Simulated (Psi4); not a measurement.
**One shape, several levels: doublet CH2BCl2F+**

Aim: a comparison of 4 runs (U-wB97M-V/6-31G*, UB2PLYP/6-31G*, UBHLYP/6-31G*, UM06-2X/6-31G*) of doublet CH2BCl2F+. 

The calculation is run with Psi4 1.11.

1 further run of the same task is left out (set aside as unsound or not needed). Runs told in other sessions of the task aren't counted.

### 1 The structure to begin with

CH2BCl2F+: 7 atoms, total charge +1, spin state doublet. As SMILES of the parent species, `FB(Cl)CCl`. The coordinates come from a PBE0-D4/def2-TZVP relaxation. This is one conformer, not always the lowest. That shape belongs to the parent species and isn't relaxed for this state.

Bond lengths: F1–B2 1.315 Å, B2–Cl3 1.747 Å, B2–C4 1.569 Å, C4–Cl5 1.795 Å, C4–H6 1.089 Å, C4–H7 1.087 Å. Angles: F1–B2–Cl3 118.1°, F1–B2–C4 120.1°, Cl3–B2–C4 121.8°, B2–C4–Cl5 103.6°, B2–C4–H6 113.2°, B2–C4–H7 114.4°, Cl5–C4–H6 107.3°, Cl5–C4–H7 107.4°, H6–C4–H7 110.3°.

### 2 A single-point energy at U-wB97M-V/6-31G(d) (spherical functions) (run 1)

File ch2bcl2f.xyz:

```xyz
7
CH2BCl2F
F      1.449400    -0.768200     1.018700
B      0.354900    -0.746900     0.290100
Cl    -0.248500    -2.263700    -0.333500
C     -0.356700     0.616100    -0.021200
Cl     0.484700     1.203800    -1.493400
H     -0.209600     1.364300     0.756900
H     -1.413000     0.526600    -0.263300
```

File run_ase.py:

```python
import numpy as np
from ase.calculators.psi4 import Psi4
from ase.io import read

a = read('ch2bcl2f.xyz')
calc = Psi4(atoms=a, method='wb97m-v', basis='6-31G*', memory='2200MB', num_threads=1, charge=1, multiplicity=2, label='ch2bcl2f', reference='uks')
calc.psi4.set_options({'puream': True, 'e_convergence': 1e-09, 'd_convergence': 1e-08, 'scf_type': 'pk', 'dft_radial_points': 99, 'dft_spherical_points': 590, 'maxiter': 100})
a.calc = calc

print(f'energy: {a.get_potential_energy():.6f} eV')
```

Launch:

```console
$ python run_ase.py
```

ch2bcl2f.dat:

```text
[...]
  Running in c1 symmetry.
[...]
  Nuclear repulsion =  251.699498113820709
[...]
  Multiplicity = 2
[...]
  Nalpha       = 28
  Nbeta        = 27
[...]
    Number of basis functions: 82
[...]
   @UKS iter   1: -1083.88419810998698    2.78788e-02   4.65778e-03 ADIIS/DIIS
[...]
   @UKS iter  23: -1083.95844798413555   -1.47793e-11   8.93628e-09 DIIS
[...]
   @S^2 Observed:                7.536783678E-01
[...]
  @UKS Final Energy: -1083.95844798413555
   => Energetics <=
    Nuclear Repulsion Energy =            251.6994981138207095
    One-Electron Energy =               -1982.9695380718776505
    Two-Electron Energy =                 705.4459161195032948
    DFT Exchange-Correlation Energy =     -58.3603637778801172
    Empirical Dispersion Energy =           0.0000000000000000
    VV10 Nonlocal Energy =                  0.2260396322981716
    Total Energy =                      -1083.9584479841355460
  UHF NO Occupations:
  HONO-2 :   26  A 1.9997611
  HONO-1 :   27  A 1.9986800
[...]
 Multipole Moments:
 ------------------------------------------------------------------------------------
     Multipole            Electronic (a.u.)      Nuclear  (a.u.)        Total (a.u.)
 ------------------------------------------------------------------------------------
 L = 1.  Multiply by 2.5417464519 to convert [e a0] to [Debye]
 Dipole X            :          2.1518115           -2.8937503           -0.7419388
 Dipole Y            :         -1.7706484            3.3574661            1.5868177
 Dipole Z            :         -0.4244561            0.2293251           -0.1951310
 Magnitude           :                                                    1.7625378
[...]
```

The script printed:

```text
energy: -29496.011762 eV
```

It took 4.4 min on 1 thread of AMD EPYC 7R43 (Zen 3), shared host; peak memory 1.3 GiB.

### 3 The energy at UB2PLYP/6-31G(d) (density fitting for correlation, spherical functions) (run 2)

File input.in:

```
memory 2.2 GB

molecule m {
  1 2
  F
  B 1 R2
  Cl 2 R3 1 A3
  C 2 R4 1 A4 3 D4
  Cl 4 R5 2 A5 1 D5
  H 4 R6 2 A6 1 D6
  H 4 R7 6 A7 2 D7

  R2 = 1.315006
  R3 = 1.74747
  A3 = 118.10323
  R4 = 1.568774
  A4 = 120.10324
  D4 = -178.83371
  R5 = 1.794636
  A5 = 103.5702
  D5 = 86.72214
  R6 = 1.089441
  A6 = 113.18603
  D6 = -29.16073
  R7 = 1.087379
  A7 = 110.28616
  D7 = 129.6187
  symmetry c1
  no_reorient
  no_com
}

set basis 6-31G*
set reference uks
set puream true
set e_convergence 1e-09
set d_convergence 1e-08
set scf_type pk
set dft_radial_points 99
set dft_spherical_points 590
set num_frozen_docc 13
set maxiter 100

e = energy('b2plyp')
```

Launch:

```console
$ psi4 -n 1 input.in input.out
```

input.out:

```text
[...]
  Running in c1 symmetry.
[...]
  Nuclear repulsion =  251.699492855747650
[...]
  Multiplicity = 2
[...]
  Nalpha       = 28
  Nbeta        = 27
[...]
    Number of basis functions: 82
[...]
   @UKS iter   1: -1083.32572816604829    5.69206e-02   4.79326e-03 ADIIS/DIIS
[...]
   @UKS iter  23: -1083.40198091280467   -1.38698e-11   9.46027e-09 DIIS
[...]
   @S^2 Observed:                7.572373368E-01
[...]
  @UKS Final Energy: -1083.40198091280467
   => Energetics <=
    Nuclear Repulsion Energy =            251.6994928557476499
    One-Electron Energy =               -1983.0922051218149136
    Two-Electron Energy =                 684.6926531721833271
    DFT Exchange-Correlation Energy =     -36.7019218189206100
    Empirical Dispersion Energy =           0.0000000000000000
    VV10 Nonlocal Energy =                  0.0000000000000000
    Total Energy =                      -1083.4019809128046745
  UHF NO Occupations:
  HONO-2 :   26  A 1.9990492
  HONO-1 :   27  A 1.9979325
[...]
 Multipole Moments:
 ------------------------------------------------------------------------------------
     Multipole            Electronic (a.u.)      Nuclear  (a.u.)        Total (a.u.)
 ------------------------------------------------------------------------------------
 L = 1.  Multiply by 2.5417464519 to convert [e a0] to [Debye]
 Dipole X            :         -1.4875052            1.3836114           -0.1038938
 Dipole Y            :         -1.6647062            3.5111906            1.8464844
 Dipole Z            :         -1.4794879            2.3358347            0.8563469
 Magnitude           :                                                    2.0380452
[...]
```

It took 34 s on 1 thread of AMD EPYC 7R43 (Zen 3), shared host; peak memory 1 GiB.

Run 3 isn't shown in full; the table further down has it.

### 4 Energy and forces at UM06-2X/6-31G(d) (spherical functions) (run 4)

File job.py:

```python
import psi4

psi4.set_memory('2200 MB')
psi4.set_num_threads(1)
psi4.set_output_file('output.dat', False)

mol = psi4.geometry("""
1 2
F      1.449400    -0.768200     1.018700
B      0.354900    -0.746900     0.290100
Cl    -0.248500    -2.263700    -0.333500
C     -0.356700     0.616100    -0.021200
Cl     0.484700     1.203800    -1.493400
H     -0.209600     1.364300     0.756900
H     -1.413000     0.526600    -0.263300
units angstrom
symmetry c1
""")

options = {'reference': 'uks', 'puream': True, 'e_convergence': 1e-09, 'd_convergence': 1e-08, 'scf_type': 'pk', 'dft_radial_points': 99, 'dft_spherical_points': 590, 'maxiter': 100}
psi4.set_options(options)

e, wfn = psi4.gradient("m06-2x/6-31G*", molecule=mol, return_wfn=True)
print('gradient / Eh bohr^-1')
print(e.np.round(6))
print(f'energy = {wfn.energy():.10f} Eh')
for k, v in sorted(psi4.core.scalar_variables().items()):
    print(f'{k:45s} {v:18.10f}')
```

Launch:

```console
$ python job.py
```

output.dat:

```text
[...]
  Running in c1 symmetry.
[...]
  Nuclear repulsion =  251.699498113820709
[...]
  Multiplicity = 2
[...]
  Nalpha       = 28
  Nbeta        = 27
[...]
    Number of basis functions: 82
[...]
   @UKS iter   1: -1083.87613064635548    1.20440e-01   4.63267e-03 DIIS/ADIIS
[...]
   @UKS iter  22: -1083.94992289657785   -5.22959e-12   5.69120e-09 DIIS
[...]
   @S^2 Observed:                7.550166790E-01
[...]
  @UKS Final Energy: -1083.94992289657785
   => Energetics <=
    Nuclear Repulsion Energy =            251.6994981138207095
    One-Electron Energy =               -1983.1630028112681430
    Two-Electron Energy =                 684.0129376657619105
    DFT Exchange-Correlation Energy =     -36.4993558648923297
    Empirical Dispersion Energy =           0.0000000000000000
    VV10 Nonlocal Energy =                  0.0000000000000000
    Total Energy =                      -1083.9499228965778457
  UHF NO Occupations:
  HONO-2 :   26  A 1.9995813
  HONO-1 :   27  A 1.9982445
[...]
  -Total Gradient:
     Atom            X                  Y                   Z
    ------   -----------------  -----------------  -----------------
       1        0.016604803343    -0.010609335343     0.009985261798
       2       -0.040196692254     0.056301630591    -0.020199587725
       3        0.002823124878    -0.016883372397    -0.001571894588
       4        0.019143787673    -0.044929281296     0.038710531709
       5        0.008917967018     0.008910169271    -0.019962498096
       6       -0.009330554256     0.002274530435    -0.009250895001
       7        0.002021173302     0.004866883651     0.002216597866
[...]
```

The script printed:

```text
gradient / Eh bohr^-1
[[ 0.016605 -0.010609  0.009985]
 [-0.040197  0.056302 -0.0202  ]
 [ 0.002823 -0.016883 -0.001572]
 [ 0.019144 -0.044929  0.038711]
 [ 0.008918  0.00891  -0.019962]
 [-0.009331  0.002275 -0.009251]
 [ 0.002021  0.004867  0.002217]]
energy = -1083.9499228966 Eh
CURRENT ENERGY                                  -1083.9499228966
CURRENT REFERENCE ENERGY                        -1083.9499228966
DD SOLVATION ENERGY                                 0.0000000000
DFT FUNCTIONAL TOTAL ENERGY                     -1083.9499228966
DFT TOTAL ENERGY                                -1083.9499228966
DFT VV10 ENERGY                                     0.0000000000
DFT XC ENERGY                                     -36.4993558649
GRID ELECTRONS ALPHA                               27.9999999157
GRID ELECTRONS BETA                                26.9999999325
GRID ELECTRONS TOTAL                               54.9999998482
NUCLEAR REPULSION ENERGY                          251.6994981138
ONE-ELECTRON ENERGY                             -1983.1630028113
PCM POLARIZATION ENERGY                             0.0000000000
PE ENERGY                                           0.0000000000
SCF ITERATION ENERGY                            -1083.9499228966
SCF ITERATIONS                                     22.0000000000
SCF TOTAL ENERGY                                -1083.9499228966
TWO-ELECTRON ENERGY                               684.0129376658
XC GRID RADIAL POINTS                              99.0000000000
XC GRID SPHERICAL POINTS                          590.0000000000
XC GRID TOTAL POINTS                           380290.0000000000
```

It took 2.1 min on 1 thread of AMD EPYC 7R43 (Zen 3), shared host; peak memory 1.2 GiB.

### 5 Overview of the runs

```csv
run,level,frozen core orbitals,fitting correlation,energy (Eh),HOMO energy (eV),LUMO energy (eV),⟨S²⟩,wall time
1,U-wB97M-V/6-31G* (spherical functions),0,–,-1083.958448,-16.87,-11.49,0.754,4.4 min
2,"UB2PLYP/6-31G* (density fitting for correlation, spherical functions)",13,density fitting,-1083.610360,-15.65,-12.14,0.757,34 s
3,UBHLYP/6-31G* (spherical functions),0,–,-1083.982753,-15.78,-12.51,0.757,53 s
4,UM06-2X/6-31G* (spherical functions),0,–,-1083.949923,-16.03,-12.64,0.755,2.1 min
```

### 6 Results

| quantity | value |
| --- | --- |
| run 4: total energy | -1083.94992 Eh |
| run 4: HOMO energy (highest over α and β) | -16.03 eV |
| run 4: LUMO energy (lowest over α and β) | -12.64 eV |
| run 4: ⟨S²⟩ | 0.755 |
| run 4: largest force on an atom | 3.706 eV/Å |

Totals of different functionals can't be ranked against each other. All runs together took 8 min, the longest 4.4 min.
